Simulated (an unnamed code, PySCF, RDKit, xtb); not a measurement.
# C5H11Na: from the formula to a structure, part 2 of 2

Only the formula C5H11Na is given. Aim: find the structure of lowest free energy at 298.15 K, then its properties.

xtb, the unnamed code and PySCF; isolated molecules.

## (11) c241a at CCSD(T)/def2-SVP

Input file input.yaml:

```yaml
crystal:
  periodic: [false, false, false]
  atoms:
    - symbol: C
      position_ang: [-0.171941, 1.412784, 2.513832]
    - symbol: C
      position_ang: [-0.938285, 0.562449, 1.511418]
    - symbol: C
      position_ang: [-0.336754, -0.812175, 1.202960]
    - symbol: C
      position_ang: [1.036231, -0.687561, 0.549398]
    - symbol: C
      position_ang: [-1.281284, -1.666963, 0.372358]
    - symbol: Na
      position_ang: [-1.709085, -0.683413, -1.709516]
    - symbol: H
      position_ang: [-0.059661, 0.886988, 3.475875]
    - symbol: H
      position_ang: [-0.690230, 2.363334, 2.715647]
    - symbol: H
      position_ang: [0.839757, 1.662042, 2.157260]
    - symbol: H
      position_ang: [-1.969201, 0.410723, 1.876188]
    - symbol: H
      position_ang: [-1.041901, 1.119398, 0.556712]
    - symbol: H
      position_ang: [-0.163371, -1.292325, 2.194527]
    - symbol: H
      position_ang: [1.446704, -1.680794, 0.308690]
    - symbol: H
      position_ang: [0.963711, -0.123992, -0.401264]
    - symbol: H
      position_ang: [1.770933, -0.169723, 1.186648]
    - symbol: H
      position_ang: [-2.241267, -1.811895, 0.901236]
    - symbol: H
      position_ang: [-0.852942, -2.672550, 0.208787]
basis:
  gaussian: {orbitals: def2-SVP}
correlation: {method: ccsd_t, frozen_orbitals: {H: 0, Na: 1, C: 1}}
```

Started as:

```
$ dft run input.yaml --threads 2 --pin off --max-ram 4350MiB --events-out events.jsonl --progress --plain --runs-dir runs
```

The log of the run, cut to the lines that bear on the results:

```text
Warning: RAYON_NUM_THREADS=2 ignored (pool sized by the plan → 2); use --threads N
Functional definition: HF
  name "HF"
[...]
1443 factors; integrals over basis functions are off by at most 1.3e-3 eV
[...]
mean field -9723.92326936 eV, -357.3475890371 hartree, gradient 3.5e-6 eV, S^2 0.000000; 0 other end points of the search recorded, 0 dependent functions left out
6 core orbitals not correlated: weight in the atoms' cores, before any rotation towards them, 1.000 or more for the frozen orbitals, at most 0.000 for the correlated occupied ones
reference -9723.92326936 eV, -357.3475890371 hartree; 20, 20 occupied and 114, 114 virtual orbitals, 1443 factors
second order -20.37405727 eV of doubles, -0.00000000 eV of singles
cycle   1  -21.54589720 eV  change    -1.2e0 eV  update   1.0e-1
[...]
cycle  10  -22.22009382 eV  change    3.1e-5 eV  update   3.0e-5
perturbative correction -0.71731261 eV, -0.0263607520 hartree
Total energy: -9746.86067578 eV, -358.1905231756 hartree
```

Wall time 46 s (2 threads of Arm Neoverse V2, shared host); peak memory 1.2 GiB.

## (12) Free energies and the winner

Energies in kcal/mol from c527a; G adds the thermal terms to the CCSD(T)/def2-SVP + MP2/def2-TZVPP - MP2/def2-SVP energy. The columns left of the relaxed level are at the tight-binding geometries.

| label | SMILES | spin | GFN2-xTB | HF/STO-3G | r2SCAN-D4/def2-SVP | PBE0-D3(BJ)/def2-SVP | HF/def2-SVP | MP2/def2-SVP | CCSD(T)/def2-SVP + MP2/def2-TZVPP - MP2/def2-SVP | G | share at equilibrium | T1 |
| --- | --- | --- | --- | --- | --- | --- | --- | --- | --- | --- | --- | --- |
| c527a | CC(C)(C)[CH2][Na] | singlet | 0.0 | 0.0 | 0.0 | 0.0 | 0.0 | 0.0 | 0.0 | 0.0 | 97.4 % | 0.014 |
| c241a | CC[C@H](C)[CH2][Na] | singlet | 2.6 | 1.8 | 1.7 | 0.9 | 0.6 | 3.1 | 2.7 | 2.3 | 2.2 % | 0.014 |
| c455a | CC(C)C[CH2][Na] | singlet | 4.2 | 2.5 | 2.4 | 1.6 | 1.1 | 3.9 | 3.5 | 3.3 | 0.4 % | 0.014 |
| c241c | CC[C@H](C)[CH2][Na] | singlet | 4.9 | 2.3 | 3.2 | 2.5 | 2.2 | 4.4 | 4.3 | 4.3 | 0.1 % | 0.014 |

Lowest found: c527a, `CC(C)(C)[CH2][Na]`, a singlet of point group Cs. Bond lengths: C1–C2 1.531 Å, C2–C3 1.531 Å, C2–C4 1.541 Å, C2–C5 1.530 Å, C5–Na6 2.335 Å, C1–H7 1.102 Å, C1–H8 1.103 Å, C1–H9 1.105 Å, C3–H10 1.102 Å, C3–H11 1.105 Å, C3–H12 1.103 Å, C4–H13 1.105 Å, C4–H14 1.102 Å, C4–H15 1.102 Å, C5–H16 1.107 Å, C5–H17 1.107 Å. Some angles: C1–C2–C3 108.9°, C1–C2–C4 108.0°, C1–C2–C5 110.6°, C3–C2–C4 108.0°, C3–C2–C5 110.6°, C4–C2–C5 110.6°, C2–C5–Na6 113.8°, C2–C1–H7 110.9°, C2–C1–H8 112.0°, C2–C1–H9 111.0°.

```xyz
17

C    -0.3102    1.3620    0.1182
C    -0.3225   -0.1417    0.4060
C     0.5544   -0.4185    1.6302
C     0.3043   -0.8636   -0.8024
C    -1.7517   -0.6327    0.6450
Na   -2.8072    0.3889    2.4606
H    -0.9526    1.6019   -0.7446
H     0.7056    1.7316   -0.1032
H    -0.6911    1.9335    0.9836
H     0.5479   -1.4911    1.8835
H     0.1855    0.1328    2.5138
H     1.6026   -0.1165    1.4640
H     1.3386   -0.5293   -1.0010
H     0.3269   -1.9519   -0.6331
H    -0.2905   -0.6825   -1.7116
H    -2.3634   -0.4600   -0.2611
H    -1.7488   -1.7270    0.8106
```

## (13) Density, orbitals and dipole (PBE0/def2-SVPD)

Input file input.yaml:

```yaml
basis:
  gaussian: {orbitals: def2-SVPD}
crystal:
  periodic: [false, false, false]
  atoms:
    - {symbol: C, position_ang: [-0.310214, 1.362033, 0.118159]}
    - {symbol: C, position_ang: [-0.322547, -0.141747, 0.406003]}
    - {symbol: C, position_ang: [0.554445, -0.418477, 1.630247]}
    - {symbol: C, position_ang: [0.304320, -0.863619, -0.802369]}
    - {symbol: C, position_ang: [-1.751724, -0.632718, 0.645011]}
    - {symbol: Na, position_ang: [-2.807185, 0.388907, 2.460608]}
    - {symbol: H, position_ang: [-0.952583, 1.601866, -0.744649]}
    - {symbol: H, position_ang: [0.705569, 1.731593, -0.103228]}
    - {symbol: H, position_ang: [-0.691100, 1.933489, 0.983605]}
    - {symbol: H, position_ang: [0.547869, -1.491060, 1.883481]}
    - {symbol: H, position_ang: [0.185506, 0.132771, 2.513810]}
    - {symbol: H, position_ang: [1.602581, -0.116514, 1.463981]}
    - {symbol: H, position_ang: [1.338637, -0.529309, -1.000991]}
    - {symbol: H, position_ang: [0.326866, -1.951850, -0.633083]}
    - {symbol: H, position_ang: [-0.290549, -0.682537, -1.711616]}
    - {symbol: H, position_ang: [-2.363361, -0.459978, -0.261072]}
    - {symbol: H, position_ang: [-1.748766, -1.727036, 0.810570]}
magnetization: {spin_polarized: false}
hamiltonian: {xc: pbe0}
output: {forces: true, orbitals: {seedname: orbitals}}
```

Started as:

```
$ dft run input.yaml --threads 2 --pin off --max-ram 4350MiB --events-out events.jsonl --progress --plain --runs-dir runs
```

The log of the run, cut to the lines that bear on the results:

```text
Warning: RAYON_NUM_THREADS=2 ignored (pool sized by the plan → 2); use --threads N
Functional definition: PBE0
  name "PBE0"
[...]
1744 factors; their error is unknown
[...]
mean field -9765.57861352 eV, -358.8783946998 hartree, gradient 2.9e-5 eV, S^2 0.000000; 0 other end points of the search recorded, 0 dependent functions left out
[...]
reference -9765.57866734 eV, -358.8783966779 hartree; 26, 26 occupied and 180, 180 virtual orbitals, 1744 factors
[...]
Atom 12 at     1.338637    -0.529309    -1.000991 Å, force    -0.040728    -0.010859     0.010554 eV/Å
Atom 13 at     0.326866    -1.951850    -0.633083 Å, force    -0.001721     0.060761    -0.001668 eV/Å
Atom 14 at    -0.290549    -0.682537    -1.711616 Å, force     0.029545    -0.003507     0.052896 eV/Å
Atom 15 at    -2.363361    -0.459978    -0.261072 Å, force     0.013102     0.001851     0.051428 eV/Å
Atom 16 at    -1.748766    -1.727036     0.810570 Å, force    -0.010742     0.050875     0.010016 eV/Å
Dipole moment:    -0.645868     0.431418     0.882186 e Å
```

It took 8.4 s on 2 threads of Arm Neoverse V2, shared host; peak memory 0.65 GiB.

## (14) Frequencies after a tight-binding relaxation (GFN2-xTB)

Input file start.xyz:

```xyz
17
c527a
C     -0.310214     1.362033     0.118159
C     -0.322547    -0.141747     0.406003
C      0.554445    -0.418477     1.630247
C      0.304320    -0.863619    -0.802369
C     -1.751724    -0.632718     0.645011
Na    -2.807185     0.388907     2.460608
H     -0.952583     1.601866    -0.744649
H      0.705569     1.731593    -0.103228
H     -0.691100     1.933489     0.983605
H      0.547869    -1.491060     1.883481
H      0.185506     0.132771     2.513810
H      1.602581    -0.116514     1.463981
H      1.338637    -0.529309    -1.000991
H      0.326866    -1.951850    -0.633083
H     -0.290549    -0.682537    -1.711616
H     -2.363361    -0.459978    -0.261072
H     -1.748766    -1.727036     0.810570
```

Started as:

```
$ xtb start.xyz --gfn 2 --ohess tight
```

The log of the run, cut to the lines that bear on the results:

```text
[...]
         ::                     SUMMARY                     ::
         :::::::::::::::::::::::::::::::::::::::::::::::::::::
         :: total energy             -16.486674163495 Eh    ::
         :: gradient norm              0.000144627015 Eh/a0 ::
         :: HOMO-LUMO gap              1.634045031769 eV    ::
         ::.................................................::
         :: SCC energy               -16.726802578885 Eh    ::
         :: -> isotropic ES            0.039441059043 Eh    ::
         :: -> anisotropic ES          0.007361178785 Eh    ::
         :: -> anisotropic XC          0.009638093476 Eh    ::
         :: -> dispersion             -0.010626010368 Eh    ::
         :: repulsion energy           0.240128415390 Eh    ::
         :: add. restraining           0.000000000000 Eh    ::
         :: total charge              -0.000000000000 e     ::
         :::::::::::::::::::::::::::::::::::::::::::::::::::::
[...]
          | TOTAL ENERGY              -16.486674163493 Eh   |
          | TOTAL ENTHALPY            -16.332512565326 Eh   |
          | TOTAL FREE ENERGY         -16.375386316662 Eh   |
          | GRADIENT NORM               0.000144637902 Eh/α |
[...]
```

## (15) Electronic excitations (TD-PBE0/def2-SVPD)

An in-house driver calls PySCF's response routines at TD-PBE0/def2-SVPD; it has no typed input.

The log of the run:

```text
coarse grid: 13880 points
cycle   1  E = -358.7116304708  dE =  2.142e-01  |g| = 6.119e-01  |ddm| = 7.650e+00
cycle   2  E = -358.1027628335  dE =  6.089e-01  |g| = 1.291e+00  |ddm| = 4.134e+00
cycle   3  E = -358.8175628644  dE = -7.148e-01  |g| = 2.307e-01  |ddm| = 3.091e+00
cycle   4  E = -358.8337906802  dE = -1.623e-02  |g| = 6.942e-02  |ddm| = 6.358e-01
cycle   5  E = -358.8355584385  dE = -1.768e-03  |g| = 1.275e-02  |ddm| = 3.596e-01
cycle   6  E = -358.8355873451  dE = -2.891e-05  |g| = 8.768e-03  |ddm| = 4.459e-02
cycle   7  E = -358.8356062296  dE = -1.888e-05  |g| = 2.178e-03  |ddm| = 2.184e-02
cycle   8  E = -358.8356074033  dE = -1.174e-06  |g| = 8.219e-04  |ddm| = 5.884e-03
final grid: 126448 points
cycle   9  E = -358.8784803051  dE = -5.657e-05  |g| = 7.520e-03  |ddm| = 2.797e-01
cycle  10  E = -358.8784645656  dE =  1.574e-05  |g| = 1.040e-02  |ddm| = 5.862e-02
cycle  11  E = -358.8784951784  dE = -3.061e-05  |g| = 1.692e-03  |ddm| = 2.370e-02
cycle  12  E = -358.8784959969  dE = -8.185e-07  |g| = 3.801e-04  |ddm| = 4.011e-03
cycle  13  E = -358.8784960339  dE = -3.701e-08  |g| = 1.024e-04  |ddm| = 1.195e-03
cycle  14  E = -358.8784960363  dE = -2.369e-09  |g| = 3.359e-05  |ddm| = 3.608e-04
cycle  15  E = -358.8784960366  dE = -2.893e-10  |g| = 3.843e-06  |ddm| = 1.233e-04
converged SCF energy = -358.8784960366

Static polarisability (au): isotropic 111.300, principal 88.823 89.854 155.222

Singlet excitations
state   eV       nm        f      main configurations
  1   2.6438    469.0   0.25665   H->L 0.99
  2   3.4721    357.1   0.09237   H->L+1 0.98
  3   3.5001    354.2   0.09100   H->L+2 0.99
  4   3.9938    310.4   0.00571   H->L+3 0.96
  5   5.1108    242.6   0.02726   H->L+4 0.95
  6   5.4286    228.4   0.02363   H->L+5 0.91
  7   5.4742    226.5   0.03056   H->L+6 0.93
  8   5.5012    225.4   0.04520   H->L+7 0.99

Triplet excitations (Tamm-Dancoff, eV): 1.5730 3.3486 3.3815
```

The roots found:

| excited state | energy (eV) | strength |
| --- | --- | --- |
| 1 | 2.644 | 0.2566 |
| 2 | 3.472 | 0.0924 |
| 3 | 3.500 | 0.0910 |
| 4 | 3.994 | 0.0057 |
| 5 | 5.111 | 0.0273 |
| 6 | 5.429 | 0.0236 |
| 7 | 5.474 | 0.0306 |
| 8 | 5.501 | 0.0452 |

## (16) NMR shieldings (GIAO PBE0/pcSseg-1)

An in-house driver calls PySCF's response routines at GIAO PBE0/pcSseg-1; it has no typed input.

The log of the run:

```text
coarse grid: 13880 points
cycle   1  E = -358.8680177342  dE =  2.631e-01  |g| = 6.307e-01  |ddm| = 3.318e+00
cycle   2  E = -358.2744052400  dE =  5.936e-01  |g| = 1.289e+00  |ddm| = 2.284e+00
cycle   3  E = -358.9761720219  dE = -7.018e-01  |g| = 2.425e-01  |ddm| = 1.976e+00
cycle   4  E = -358.9936280874  dE = -1.746e-02  |g| = 7.101e-02  |ddm| = 2.947e-01
cycle   5  E = -358.9955114829  dE = -1.883e-03  |g| = 1.265e-02  |ddm| = 1.374e-01
cycle   6  E = -358.9955378106  dE = -2.633e-05  |g| = 8.305e-03  |ddm| = 1.994e-02
cycle   7  E = -358.9955541342  dE = -1.632e-05  |g| = 2.220e-03  |ddm| = 7.570e-03
cycle   8  E = -358.9955553038  dE = -1.170e-06  |g| = 8.161e-04  |ddm| = 2.539e-03
final grid: 126448 points
cycle   9  E = -359.0348376164  dE = -4.893e-05  |g| = 8.259e-03  |ddm| = 3.683e-02
cycle  10  E = -359.0348207368  dE =  1.688e-05  |g| = 1.109e-02  |ddm| = 1.878e-02
cycle  11  E = -359.0348539038  dE = -3.317e-05  |g| = 1.870e-03  |ddm| = 1.296e-02
cycle  12  E = -359.0348548686  dE = -9.649e-07  |g| = 4.319e-04  |ddm| = 2.453e-03
cycle  13  E = -359.0348549151  dE = -4.643e-08  |g| = 1.009e-04  |ddm| = 5.228e-04
cycle  14  E = -359.0348549170  dE = -1.890e-09  |g| = 3.261e-05  |ddm| = 1.024e-04
cycle  15  E = -359.0348549172  dE = -2.588e-10  |g| = 6.152e-06  |ddm| = 3.190e-05
converged SCF energy = -359.0348549172

GIAO shielding tensors (ppm)
atom      isotropic    diamagn.    paramagn.     s11        s22        s33       span
  0 C      142.177     246.707    -104.531    112.421    132.390    181.719     69.297
  1 C      152.917     239.315     -86.398    146.232    153.475    159.045     12.813
  2 C      142.131     246.489    -104.358    112.296    132.402    181.694     69.398
  3 C      147.710     246.987     -99.276    127.723    132.997    182.411     54.688
  4 C      148.142     242.391     -94.249    108.190    134.448    201.788     93.598
  5 Na     574.620     629.898     -55.279    543.273    552.073    628.513     85.241
  6 H       29.998      30.537      -0.540     27.273     27.536     35.184      7.910
  7 H       30.116      30.671      -0.555     26.311     27.730     36.307      9.996
  8 H       31.130      30.882       0.248     28.500     29.385     35.505      7.006
  9 H       29.998      30.340      -0.342     27.280     27.534     35.180      7.900
 10 H       31.136      30.666       0.470     28.513     29.386     35.508      6.995
 11 H       30.114      30.344      -0.230     26.301     27.733     36.308     10.007
 12 H       29.893      30.967      -1.074     25.706     27.228     36.745     11.039
 13 H       30.148      31.040      -0.892     27.152     27.828     35.463      8.311
 14 H       30.147      30.941      -0.794     27.150     27.828     35.463      8.313
 15 H       30.576      29.927       0.649     26.541     29.227     35.959      9.417
 16 H       30.576      30.251       0.325     26.537     29.234     35.956      9.419
```

Isotropic shieldings, averaged over atoms that the bond graph makes equivalent (absolute, not shifts):

| atoms | shielding (ppm) |
| --- | --- |
| C1, C3, C4 | 144.0 |
| C2 | 152.9 |
| C5 | 148.1 |
| Na6 | 574.6 |
| H7, H8, H9, H10, H11, H12, H13, H14, H15 | 30.30 |
| H16, H17 | 30.58 |

## (17) The cation at the same geometry (PBE0/def2-SVPD)

Edit input.yaml of step 13 so:

```diff
@@ -1,3 +1 @@
-basis:
-  gaussian: {orbitals: def2-SVPD}
 crystal:
@@ -22,4 +20,6 @@
     - {symbol: H, position_ang: [-1.748766, -1.727036, 0.810570]}
-magnetization: {spin_polarized: false}
+basis:
+  gaussian: {orbitals: def2-SVPD}
+total_charge: 1
+magnetization: {spin_polarized: true, initial_magnetization: 1}
 hamiltonian: {xc: pbe0}
-output: {forces: true, orbitals: {seedname: orbitals}}
```

Started as:

```
$ dft run input.yaml --threads 2 --pin off --max-ram 4350MiB --events-out events.jsonl --progress --plain --runs-dir runs
```

The log of the run, cut to the lines that bear on the results:

```text
Warning: RAYON_NUM_THREADS=2 ignored (pool sized by the plan → 2); use --threads N
Functional definition: PBE0
  name "PBE0"
[...]
1744 factors; their error is unknown
[...]
mean field -9759.51959941 eV, -358.6557300384 hartree, gradient 9.0e-5 eV, S^2 0.753522; 0 other end points of the search recorded, 0 dependent functions left out
reference -9759.51964576 eV, -358.6557317417 hartree; 26, 25 occupied and 180, 181 virtual orbitals, 1744 factors
Total energy: -9759.51964576 eV, -358.6557317417 hartree
```

Wall time 11 s (2 threads of Arm Neoverse V2, shared host); peak memory 0.8 GiB.

Difference from the parent: 6.06 eV.

## (18) The anion at the same geometry (PBE0/def2-SVPD)

Edit input.yaml of step 17 so:

```diff
@@ -21,5 +21,11 @@
 basis:
-  gaussian: {orbitals: def2-SVPD}
-total_charge: 1
-magnetization: {spin_polarized: true, initial_magnetization: 1}
-hamiltonian: {xc: pbe0}
+  gaussian:
+    orbitals: def2-SVPD
+magnetization:
+  spin_polarized: true
+  initial_magnetization: 1
+hamiltonian:
+  xc: pbe0
+total_charge: -1
+scf:
+  lower_state_search: "off"
```

Started as:

```
$ dft run input.yaml --threads 2 --pin off --max-ram 4350MiB --events-out events.jsonl --progress --plain --runs-dir runs
```

The log of the run, cut to the lines that bear on the results:

```text
Warning: RAYON_NUM_THREADS=2 ignored (pool sized by the plan → 2); use --threads N
Functional definition: PBE0
  name "PBE0"
[...]
1744 factors; their error is unknown
[...]
mean field -9765.91001620 eV, -358.8905735238 hartree, gradient 8.5e-6 eV, S^2 0.751400; 0 other end points of the search recorded, 0 dependent functions left out
reference -9765.91009323 eV, -358.8905763545 hartree; 27, 26 occupied and 179, 180 virtual orbitals, 1744 factors
Total energy: -9765.91009323 eV, -358.8905763545 hartree
Checks for a lower state left out: stability, starts, cluster_reference, orbital_swaps, neighbouring_geometries, increment
```

Wall time 8.1 s (2 threads of Arm Neoverse V2, shared host); peak memory 0.74 GiB.

Parent less the species with the added electron: 0.33 eV.

## (19) The triplet at the same geometry (PBE0/def2-SVPD)

Edit input.yaml of step 18 so:

```diff
@@ -23,9 +23,7 @@
     orbitals: def2-SVPD
+total_charge: 0
 magnetization:
   spin_polarized: true
-  initial_magnetization: 1
+  initial_magnetization: 2
 hamiltonian:
   xc: pbe0
-total_charge: -1
-scf:
-  lower_state_search: "off"
```

Started as:

```
$ dft run input.yaml --threads 2 --pin off --max-ram 4350MiB --events-out events.jsonl --progress --plain --runs-dir runs
```

The log of the run, cut to the lines that bear on the results:

```text
Warning: RAYON_NUM_THREADS=2 ignored (pool sized by the plan → 2); use --threads N
Functional definition: PBE0
  name "PBE0"
[...]
1744 factors; their error is unknown
[...]
mean field -9763.73791425 eV, -358.8107502496 hartree, gradient 3.2e-5 eV, S^2 2.003568; 0 other end points of the search recorded, 0 dependent functions left out
reference -9763.73796601 eV, -358.8107521516 hartree; 27, 25 occupied and 179, 181 virtual orbitals, 1744 factors
Total energy: -9763.73796601 eV, -358.8107521516 hartree
```

Run time: 11 s. Hardware: 2 threads of Arm Neoverse V2, shared host; peak memory 0.8 GiB.

It lies 1.84 eV above the singlet.

## (20) Results

What follows sums up all 2 parts.

```
                                                       quantity                                                                     value
                                         lowest structure found                                            CC(C)(C)[CH2][Na], singlet, Cs
                                                  next finalist                    CC[C@H](C)[CH2][Na], singlet, 2.3 kcal/mol higher in G
                      share at equilibrium, among the finalists                                                                    97.4 %
                                                         funnel  53 starts, 50 minima at GFN2-xTB, 18 screening runs, 6 relaxed, 4 ranked
harmonic wavenumbers, lowest and highest (PBE0-D3(BJ)/def2-SVP)                                                          57 and 3140 cm⁻¹
                            rotational constants, same geometry                                              0.1491, 0.05614, 0.0561 cm⁻¹
                                 dipole moment (PBE0/def2-SVPD)                                                                    5.65 D
                                   HOMO energy (PBE0/def2-SVPD)                                                                  -4.41 eV
                                   LUMO energy (PBE0/def2-SVPD)                                                                  -1.28 eV
                                 HOMO–LUMO gap (PBE0/def2-SVPD)                                                                   3.13 eV
                          lowest excitation (TD-PBE0/def2-SVPD)                                                       2.64 eV (f = 0.257)
            lowest triplet excitation, same level, Tamm-Dancoff                                                                   1.57 eV
                                     vertical ionisation energy                                                                   6.06 eV
                                     vertical electron affinity                                                                   0.33 eV
                                  vertical triplet less singlet                                                                  +1.84 eV
```

The lowest structure found is `CC(C)(C)[CH2][Na]`. The margin, 2.3 kcal/mol, is modest. GFN2-xTB, r2SCAN-D4/def2-SVP, PBE0-D3(BJ)/def2-SVP, HF/def2-SVP and MP2/def2-SVP already put its bonding pattern lowest among the structures in one piece; HF/STO-3G favours the singlet CC[C](C)(C)[Na] (c378a, not a finalist). 10 minima inside the window were never screened. The search is not exhaustive (a finite list of starts, one conformer a finalist), so a lower isomer can't be ruled out. Patterns outside the rules of the enumeration were met only by chance. Bonds to the alkali or alkaline-earth atom are largely ionic, and its place along soft bends is ill-defined. The lowest isomer need not be the one that is made and kept in a bottle, which depends on barriers.
